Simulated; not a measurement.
# ClFH2SeSi: vertical energies of changing the electron count, by script

Aim: vertical energies of changing the electron count, for ClFH2SeSi, run from a script. SMILES: F[SiH](Cl)[SeH].

Computed with an electronic-structure code, driven from Python. Level of theory: r2SCAN0/cc-pVDZ.

## (1) Starting point

Bond lengths: F1–Si2 1.736 Å, Si2–Cl3 2.114 Å, Si2–Se4 2.236 Å, Si2–H5 1.476 Å, Se4–H6 1.536 Å. Angles: F1–Si2–Cl3 109.7°, F1–Si2–Se4 111.2°, F1–Si2–H5 108.3°, Cl3–Si2–Se4 110.0°, Cl3–Si2–H5 109.2°, Se4–Si2–H5 108.3°, Si2–Se4–H6 92.9°.

The script holds or builds the structure itself.

## (2) The code

Contents of ip.py:

```python
import dft as az


def total_energy(molecule, charge=0, unpaired=0):
    calc = (
        molecule.calculation()
        .basis(gaussian="cc-pVDZ")
        .functional("R2SCAN0")
    )
    if charge:
        calc = calc.charge(charge)
    if unpaired:
        calc = calc.spin("collinear", total=unpaired)
    return calc.run().report["free_energy_ev"]

geometry_ang = [
    ("F", (0.6824, -1.7844, 1.0678)),
    ("Si", (0.3528, -0.4181, 0.0487)),
    ("Cl", (-0.3947, -1.0807, -1.8144)),
    ("Se", (-1.1123, 0.9717, 1.0081)),
    ("H", (1.6152, 0.3147, -0.1671)),
    ("H", (-1.1013, 1.9329, -0.1893)),
]
clfh2sesi = az.Crystal.molecule()
for symbol, xyz in geometry_ang:
    clfh2sesi = clfh2sesi.atom(symbol, xyz)

parent = total_energy(clfh2sesi, 0, 0)
cation = total_energy(clfh2sesi, 1, 1)
print(f"E(N)   = {parent:.5f} eV")
print(f"E(N-1) = {cation:.5f} eV  (1 unpaired)")
print(f"vertical ionisation energy {cation - parent:.3f} eV")
```

## (3) The calls as engine input

The engine receives this input (first run):

```yaml
crystal:
  periodic: [false, false, false]
  atoms:
    - { symbol: F, position_ang: [0.6824, -1.7844, 1.0678] }
    - { symbol: Si, position_ang: [0.3528, -0.4181, 0.0487] }
    - { symbol: Cl, position_ang: [-0.3947, -1.0807, -1.8144] }
    - { symbol: Se, position_ang: [-1.1123, 0.9717, 1.0081] }
    - { symbol: H, position_ang: [1.6152, 0.3147, -0.1671] }
    - { symbol: H, position_ang: [-1.1013, 1.9329, -0.1893] }
basis:
  gaussian:
    orbitals: cc-pVDZ
hamiltonian:
  xc: r2scan0
```

## (4) Launch

Started as:

```console
python ip.py
```

Standard output:

```text
E(N)   = -88498.32301 eV
E(N-1) = -88488.26387 eV  (1 unpaired)
vertical ionisation energy 10.059 eV
```

Wall time 23 s (1 thread of Arm Neoverse V2, shared host); peak memory 0.39 GiB.

## (5) What changed from run to run

The engine's inputs for the other runs:

Run 2, against run 1:

```diff
@@ -14,0 +15,4 @@
+magnetization:
+  spin_polarized: true
+  initial_magnetization: 1.0
+total_charge: 1.0
```

## (6) What each run gave

The 2 runs, in the order started:

| run | system | unpaired or total moment | energy (eV) | <S²> | SCF cycles | CPU time (s) |
| --- | --- | --- | --- | --- | --- | --- |
| 1 | ClFH2SeSi | not set | -88498.3230 | 0.00 | 17 | 6.9 |
| 2 | ClFH2SeSi, charge +1 | 1 | -88488.2639 | 0.76 | 29 | 16 |

Totals carry meaning only in balanced differences at one level of theory.

## (7) Summary of results

| quantity | value |
| --- | --- |
| vertical ionisation energy | 10.059 eV |
| runs compared | 2 |

**Reading.** The ionisation energy is a difference of two total energies at the neutral geometry. At this unrelaxed geometry removing an electron costs 10.06 eV. The geometry is a force-field or estimated start, not a minimum of this method, and the basis set is short of its limit. All parts are taken at fixed geometry, without zero-point energy. At an unrelaxed start these energies can be a whole eV from those at the minimum, and a small affinity can change sign.
